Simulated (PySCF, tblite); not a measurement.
# C₄H₈BF₅O: geometry, infrared bands and NMR shifts

Aim: predict the infrared bands and NMR shifts of C₄H₈BF₅O (`C[O+](C)[BH2-]C(F)(F)C(F)(F)F`).

The runs use tblite 0.8.0 and PySCF 2.14.0, with density-fitted response routines of our own; the level of theory stands in each step. All values are computed, except where a source is named. Atoms are numbered from 0 throughout.

### 1 The molecule as given

19 atoms, charge 0, multiplicity 1; geometry from: force field or distance geometry start.

Bonds of the start (Å): C0–O1 1.41, O1–C2 1.35, O1–B3 1.45, B3–C4 1.57, C4–F5 1.39, C4–F6 1.37, C4–C7 1.52, C7–F8 1.38, C7–F9 1.39, C7–F10 1.37, C0–H11 1.11, C0–H12 1.12, C0–H13 1.09, C2–H14 1.11, C2–H15 1.09, C2–H16 1.13, B3–H17 1.23, B3–H18 1.21.

### 2 Relaxing the molecule with GFN2-xTB

Job settings and geometry (Å):

```
{"job": {"kind": "relax", "xc": "GFN2-xTB", "basis": "xTB"}, "charge": 0, "multiplicity": 1}
C     -1.897400    -0.983700     0.149700
O     -0.949100    -0.121600    -0.431700
C     -1.553900     1.035600    -0.771200
B      0.127900    -0.037400     0.531000
C      1.470900     0.598600     0.018600
F      1.916700     1.521300     0.954600
F      1.371300     1.257500    -1.176800
C      2.530000    -0.492800     0.008400
F      2.628800    -0.927500     1.319600
F      2.161900    -1.561000    -0.804500
F      3.751400    -0.013600    -0.387800
H     -2.357100    -0.518400     1.045600
H     -1.383300    -1.892400     0.556300
H     -2.607900    -1.331600    -0.605700
H     -2.047400     1.618800     0.034700
H     -0.878400     1.695800    -1.324800
H     -2.372500     0.772500    -1.504400
H      0.359700    -1.186500     0.890000
H     -0.281400     0.575900     1.490800
```

On the command line:

```console
OMP_NUM_THREADS=1 python probes_run.py task.json out
```

One launch serves the whole session: the jobs run in the order shown.

Standard output:

```text
step      E/eV     max force
  0   -1131.35539    3.660
  1   -1131.78927    1.496
  2   -1131.92980    0.770
  3   -1131.99942    0.591
  4   -1132.07046    0.489
  5   -1132.11732    0.625
  6   -1132.16066    0.467
  7   -1132.19216    0.485
  8   -1132.21657    0.373
  9   -1132.23575    0.315
 10   -1132.25096    0.284
 11   -1132.26294    0.292
 12   -1132.27310    0.278
 13   -1132.28282    0.257
 14   -1132.29335    0.263
 15   -1132.30321    0.255
 16   -1132.31132    0.254
 17   -1132.31789    0.224
 18   -1132.32315    0.167
 19   -1132.32752    0.140
 20   -1132.33104    0.134
 21   -1132.33408    0.171
 22   -1132.33724    0.189
 23   -1132.33989    0.146
 24   -1132.34138    0.079
 25   -1132.34224    0.077
 26   -1132.34307    0.075
 27   -1132.34404    0.094
 28   -1132.34491    0.073
 29   -1132.34549    0.054
 30   -1132.34590    0.060
 31   -1132.34638    0.054
 32   -1132.34701    0.067
 33   -1132.34770    0.061
 34   -1132.34834    0.062
 35   -1132.34899    0.065
 36   -1132.34977    0.070
 37   -1132.35068    0.074
 38   -1132.35161    0.066
 39   -1132.35247    0.073
 40   -1132.35333    0.089
 41   -1132.35432    0.100
 42   -1132.35545    0.095
 43   -1132.35684    0.099
 44   -1132.35868    0.115
 45   -1132.36122    0.131
 46   -1132.36421    0.130
 47   -1132.36680    0.127
 48   -1132.36877    0.132
 49   -1132.37075    0.139
 50   -1132.37209    0.155
 51   -1132.37459    0.138
 52   -1132.37627    0.091
 53   -1132.37817    0.074
 54   -1132.37859    0.061
 55   -1132.37943    0.048
 56   -1132.37979    0.046
 57   -1132.38017    0.043
 58   -1132.38045    0.037
 59   -1132.38071    0.032
 60   -1132.38095    0.031
 61   -1132.38119    0.036
 62   -1132.38142    0.035
 63   -1132.38163    0.031
 64   -1132.38183    0.034
 65   -1132.38204    0.049
 66   -1132.38226    0.052
 67   -1132.38244    0.038
 68   -1132.38257    0.026
 69   -1132.38266    0.022
 70   -1132.38274    0.027
 71   -1132.38282    0.025
 72   -1132.38289    0.021
 73   -1132.38296    0.021
 74   -1132.38304    0.025
 75   -1132.38314    0.033
 76   -1132.38327    0.035
 77   -1132.38342    0.030
 78   -1132.38359    0.035
 79   -1132.38377    0.034
 80   -1132.38399    0.036
 81   -1132.38424    0.038
 82   -1132.38451    0.037
 83   -1132.38477    0.037
 84   -1132.38499    0.031
 85   -1132.38517    0.026
 86   -1132.38531    0.023
 87   -1132.38543    0.019
 88   -1132.38551    0.020
 89   -1132.38557    0.016
 90   -1132.38562    0.017
 91   -1132.38568    0.019
 92   -1132.38575    0.023
 93   -1132.38584    0.023
 94   -1132.38596    0.022
 95   -1132.38610    0.027
 96   -1132.38626    0.031
 97   -1132.38642    0.030
 98   -1132.38660    0.026
 99   -1132.38677    0.030
100   -1132.38694    0.035
101   -1132.38710    0.035
102   -1132.38727    0.030
103   -1132.38742    0.023
104   -1132.38759    0.033
105   -1132.38783    0.035
106   -1132.38821    0.041
107   -1132.38898    0.055
108   -1132.39036    0.080
109   -1132.39263    0.136
110   -1132.39425    0.189
111   -1132.39611    0.290
112   -1132.38130    0.642
113   -1132.40558    0.234
114   -1132.40956    0.249
115   -1132.41466    0.135
116   -1132.41980    0.118
117   -1132.42225    0.261
118   -1132.42915    0.179
119   -1132.43213    0.148
120   -1132.43654    0.133
121   -1132.43903    0.121
122   -1132.44282    0.112
123   -1132.44501    0.110
124   -1132.44699    0.089
125   -1132.44814    0.062
126   -1132.44890    0.054
127   -1132.44942    0.045
128   -1132.44995    0.051
129   -1132.45030    0.050
130   -1132.45061    0.024
131   -1132.45077    0.020
132   -1132.45086    0.018
133   -1132.45095    0.017
134   -1132.45102    0.018
135   -1132.45106    0.014
136   -1132.45109    0.013
137   -1132.45113    0.017
138   -1132.45121    0.020
139   -1132.45134    0.028
140   -1132.45154    0.038
141   -1132.45179    0.047
142   -1132.45205    0.040
143   -1132.45226    0.026
144   -1132.45240    0.021
145   -1132.45246    0.022
146   -1132.45253    0.019
147   -1132.45258    0.018
148   -1132.45261    0.019
149   -1132.45264    0.011
150   -1132.45267    0.010
```

Step by step: (not every step is listed) (the energy doesn't fall at every step)

| step | energy from step 0 (eV) | largest force (eV/Å) |
| --- | --- | --- |
| 0 | 0.0000 | 3.6596 |
| 1 | -0.4339 | 1.4961 |
| 2 | -0.5744 | 0.7700 |
| 3 | -0.6440 | 0.5906 |
| 4 | -0.7151 | 0.4886 |
| 5 | -0.7619 | 0.6250 |
| 6 | -0.8053 | 0.4668 |
| 7 | -0.8368 | 0.4855 |
| 8 | -0.8612 | 0.3735 |
| 21 | -0.9787 | 0.1709 |
| 34 | -0.9930 | 0.0621 |
| 47 | -1.0114 | 0.1275 |
| 60 | -1.0256 | 0.0314 |
| 73 | -1.0276 | 0.0213 |
| 86 | -1.0299 | 0.0228 |
| 99 | -1.0314 | 0.0300 |
| 112 | -1.0259 | 0.6416 |
| 125 | -1.0928 | 0.0623 |
| 138 | -1.0958 | 0.0202 |
| 145 | -1.0971 | 0.0222 |
| 146 | -1.0971 | 0.0193 |
| 147 | -1.0972 | 0.0178 |
| 148 | -1.0972 | 0.0195 |
| 149 | -1.0973 | 0.0110 |
| 150 | -1.0973 | 0.0098 |

Close pairs (by a distance rule), those that changed most:

| bond | before (Å) | after (Å) | change (Å) |
| --- | --- | --- | --- |
| O1–B3 | 1.447 | 1.603 | +0.156 |
| O1–C2 | 1.349 | 1.424 | +0.075 |
| B3–C4 | 1.572 | 1.643 | +0.072 |
| C7–F9 | 1.392 | 1.337 | -0.054 |
| B3–H17 | 1.226 | 1.180 | -0.046 |
| C7–F8 | 1.385 | 1.339 | -0.046 |
| C2–H16 | 1.130 | 1.092 | -0.038 |
| C7–F10 | 1.371 | 1.336 | -0.034 |

The final coordinates are the input of the step that follows.

### 3 Harmonic vibrations with GFN2-xTB

Job settings and geometry (Å):

```
{"job": {"kind": "ir", "xc": "GFN2-xTB", "basis": "xTB"}, "charge": 0, "multiplicity": 1}
C     -2.235066    -0.951961     0.042265
O     -1.121436    -0.184660    -0.390774
C     -1.474745     1.181316    -0.582018
B      0.150601    -0.400837     0.560882
C      1.408542     0.321440    -0.211727
F      1.472428     1.684568    -0.032249
F      1.359338     0.170183    -1.575033
C      2.765981    -0.231522     0.248010
F      2.892958    -0.156987     1.578985
F      2.904046    -1.519493    -0.085075
F      3.808428     0.419118    -0.276649
H     -2.592100    -0.616661     1.019919
H     -1.913518    -1.987811     0.116757
H     -3.035984    -0.867413    -0.694963
H     -1.723506     1.660885     0.368346
H     -0.629357     1.694480    -1.032104
H     -2.326694     1.238922    -1.262274
H      0.328126    -1.566495     0.596371
H     -0.047846     0.122177     1.603870
```

Standard output:

```text
mode    cm-1     km/mol
  1      35.4      0.69
  2      53.0      3.09
  3      55.0      0.55
  4      99.4      1.32
  5     170.9      3.55
  6     183.6      4.17
  7     199.8      1.49
  8     223.1      4.02
  9     253.2      2.42
 10     270.9      1.63
 11     289.8      5.19
 12     336.7      1.57
 13     342.3      0.56
 14     392.8      5.63
 15     448.5      1.90
 16     469.1     18.75
 17     528.9      4.36
 18     531.0     15.70
 19     595.3    103.22
 20     641.7     11.25
 21     712.7      9.43
 22     824.1     53.41
 23     926.9    115.84
 24     936.4     52.04
 25     950.4     32.53
 26    1040.7     84.81
 27    1049.8     30.06
 28    1087.4    105.27
 29    1090.0    260.38
 30    1096.5    275.24
 31    1099.1     59.07
 32    1128.9     41.31
 33    1154.2     75.38
 34    1160.6     10.46
 35    1201.1     60.71
 36    1204.8     49.90
 37    1210.1     22.94
 38    1402.0      3.86
 39    1416.9      3.01
 40    1449.7     11.18
 41    1453.8      4.99
 42    1463.8      5.03
 43    1468.9     33.18
 44    2538.8    106.73
 45    2584.9    118.67
 46    2968.9     18.37
 47    2975.6     17.05
 48    2992.6     13.20
 49    2997.0     21.36
 50    3054.0      2.31
 51    3069.0      1.02
```

Which atoms move in the most intense modes:

| cm⁻¹ | km/mol | atoms |
| --- | --- | --- |
| 595 | 103.2 | B3 42 %, O1 13 % |
| 927 | 115.8 | C4 53 %, F10 15 % |
| 1041 | 84.8 | C4 50 %, H18 16 %, H17 11 % |
| 1087 | 105.3 | C7 18 %, H17 16 %, H18 11 % |
| 1090 | 260.4 | C7 50 % |
| 1096 | 275.2 | C7 70 %, F9 16 % |
| 2539 | 106.7 | H18 90 % |
| 2585 | 118.7 | H17 88 % |

### 4 Nuclear shieldings: PBE0/pcSseg-1

Settings changed since step 3:

```diff
@@ -1,2 +1,2 @@
-{"job": {"kind": "ir", "xc": "GFN2-xTB", "basis": "xTB"}, "charge": 0, "multiplicity": 1}
+{"job": {"kind": "nmr", "xc": "PBE0", "basis": "pcSseg-1"}, "charge": 0, "multiplicity": 1}
 C     -2.235066    -0.951961     0.042265
```

Method: GIAO PBE0/pcSseg-1 NMR shielding, non-relativistic, gas phase.

Standard output:

```text
coarse grid: 16912 points
cycle   1  E = -755.3677152497  dE =  1.571e+00  |g| = 1.098e+00  |ddm| = 3.612e+00
cycle   2  E = -755.1418287286  dE =  2.259e-01  |g| = 1.678e+00  |ddm| = 1.363e+00
cycle   3  E = -755.5680340687  dE = -4.262e-01  |g| = 8.210e-02  |ddm| = 8.456e-01
cycle   4  E = -755.5692860870  dE = -1.252e-03  |g| = 3.773e-02  |ddm| = 9.960e-02
cycle   5  E = -755.5695724905  dE = -2.864e-04  |g| = 1.227e-02  |ddm| = 3.404e-02
cycle   6  E = -755.5695934822  dE = -2.099e-05  |g| = 2.984e-03  |ddm| = 7.394e-03
cycle   7  E = -755.5695949353  dE = -1.453e-06  |g| = 4.556e-04  |ddm| = 2.315e-03
final grid: 168248 points
cycle   8  E = -755.6766693306  dE = -8.229e-05  |g| = 1.351e-02  |ddm| = 3.533e-02
cycle   9  E = -755.6766406792  dE =  2.865e-05  |g| = 1.924e-02  |ddm| = 1.698e-02
cycle  10  E = -755.6767025270  dE = -6.185e-05  |g| = 1.558e-03  |ddm| = 9.682e-03
cycle  11  E = -755.6767030721  dE = -5.450e-07  |g| = 2.888e-04  |ddm| = 1.616e-03
cycle  12  E = -755.6767030871  dE = -1.508e-08  |g| = 1.303e-04  |ddm| = 2.919e-04
cycle  13  E = -755.6767030895  dE = -2.397e-09  |g| = 3.184e-05  |ddm| = 7.796e-05
cycle  14  E = -755.6767030897  dE = -1.660e-10  |g| = 7.311e-06  |ddm| = 2.434e-05
converged SCF energy = -755.6767030897

GIAO shielding tensors (ppm)
atom      isotropic    diamagn.    paramagn.     s11        s22        s33       span
  0 C      116.928     244.771    -127.843     75.816     89.571    185.398    109.582
  1 O      327.702     398.266     -70.565    291.336    343.539    348.230     56.894
  2 C      118.123     247.730    -129.607     83.494     88.358    182.516     99.023
  3 B      102.346     191.618     -89.271     81.392     89.951    135.696     54.304
  4 C       57.000     246.226    -189.227     31.081     69.280     70.638     39.557
  5 F      309.942     475.630    -165.689    180.156    339.217    410.452    230.296
  6 F      323.084     476.230    -153.146    189.813    350.173    429.267    239.454
  7 C       56.088     245.157    -189.069     51.634     54.126     62.503     10.869
  8 F      265.933     473.280    -207.347    185.229    264.507    348.063    162.834
  9 F      263.648     472.747    -209.099    184.303    262.070    344.571    160.268
 10 F      275.010     467.235    -192.226    197.928    272.912    354.190    156.262
 11 H       28.067      28.775      -0.708     24.656     25.608     33.936      9.280
 12 H       27.532      29.061      -1.529     23.336     25.554     33.706     10.370
 13 H       28.175      28.132       0.043     24.402     25.183     34.939     10.537
 14 H       28.196      30.368      -2.173     24.864     26.366     33.357      8.492
 15 H       26.919      30.854      -3.935     21.649     28.302     30.805      9.156
 16 H       28.286      29.374      -1.089     24.580     25.655     34.622     10.042
 17 H       28.876      33.543      -4.667     24.827     28.231     33.570      8.744
 18 H       28.968      33.262      -4.294     25.345     29.077     32.482      7.137
```

Run time: 1.8 min. Hardware: 1 thread of Intel Xeon at 2.70GHz, shared host; peak memory 1.1 GiB.

Shifts follow as δ = σ(reference) − σ, with reference shieldings (ppm) from runs at the same level and on the same kind of geometry: ¹H TMS 31.72, ¹³C TMS 186.9, ¹⁹F CFCl3 170.9, ¹⁷O H2O 336.1, ¹¹B BF3·OEt2 100.1. The references are single molecules in the gas phase, so shifts against H2O, NH3, PH3, H3PO4 or CFCl3 are not on the usual liquid scales and can be off by tens of ppm. Atoms listed in one row are averaged.

| atoms | environment | σ (ppm) | δ (ppm) | δ scaled to CDCl3 |
| --- | --- | --- | --- | --- |
| C7 | CF3 carbon | 56.1 | 130.8 | 125.8 |
| C4 | fully substituted sp3 carbon bonded to B and 2 F | 57.0 | 129.9 | 124.9 |
| C0, C2 | methyl carbon bonded to O | 117.5 | 69.4 | 65.8 |
| H11, H12, H13, H14, H15, H16 | hydrogen on a methyl carbon bonded to O | 27.86 | 3.85 | 3.74 |
| H17, H18 | hydrogen on a boron bonded to C, O | 28.92 | 2.80 | – |
| O1 | donor oxygen of a Lewis adduct | 327.7 | 8.4 | – |
| B3 | boron bonded to C, O, 2 H | 102.3 | -2.3 | – |
| F8, F9, F10 | fluorine of a CF3 group | 268.2 | -97.3 | – |
| F5, F6 | fluorine of a CF2 group | 316.5 | -145.6 | – |

The scaled column applies a straight-line fit of computed shieldings to shifts measured in CDCl3, and one for carbons that bear F (root-mean-square error 0.16 ppm for H, 1.9 ppm for C).

The run also stored atomic charges by several schemes (e):

| atoms | Mulliken | IAO | Hirshfeld | ESP fit |
| --- | --- | --- | --- | --- |
| C0, C2 | -0.04 | -0.21 | -0.01 | -0.38 |
| O1 | -0.51 | -0.15 | 0.03 | 0.13 |
| B3 | 0.14 | -0.18 | -0.04 | -0.29 |
| C4 | 0.27 | 0.41 | 0.09 | 0.26 |
| F5, F6 | -0.32 | -0.31 | -0.11 | -0.21 |
| C7 | 0.82 | 0.79 | 0.24 | 0.51 |
| F8, F9, F10 | -0.27 | -0.27 | -0.09 | -0.17 |

Mayer bond orders: C0–O1 0.84, O1–C2 0.83, O1–B3 0.50, B3–C4 0.81, C4–F5 0.87, C4–F6 0.87, C4–C7 0.96, C7–F8 0.99, C7–F9 1.00, C7–F10 1.02.

### 5 What came out

| quantity | value |
| --- | --- |
| strongest single infrared mode (GFN2-xTB) | 1096 cm⁻¹, 275 km/mol |
| zero-point energy (GFN2-xTB) | 79.8 kcal/mol |
| ¹³C shifts against TMS (PBE0/pcSseg-1, means over atoms taken as alike) | 130.8, 129.9, 69.4 ppm |
| ¹H shifts against TMS (PBE0/pcSseg-1, means over atoms taken as alike) | 3.85, 2.80 ppm |
| ¹⁷O shifts against H2O (PBE0/pcSseg-1) | 8.4 ppm |
| ¹¹B shifts against BF3·OEt2 (PBE0/pcSseg-1) | -2.3 ppm |
| ¹⁹F shifts against CFCl3 (PBE0/pcSseg-1, means over atoms taken as alike) | -97.3, -145.6 ppm |

**Reading.** The optimisation took 150 steps and gained 1.097 eV; among the close pairs (by a distance rule), O1–B3 changed most, from 1.447 to 1.603 Å. No mode is imaginary among the 51: a minimum at this level. Unscaled tight-binding wavenumbers are off by several per cent, some by more. Its intensities can rank the bands wrongly. The most deshielded hydrogen is H11, H12, H13, H14, H15, H16 (mean) (hydrogen on a methyl carbon bonded to O), at 3.85 ppm: its carbon carries O, an electronegative neighbour. At PBE0/pcSseg-1: Shielding is most anisotropic at F5, F6 (span 235 ppm, paramagnetic term -159 ppm).
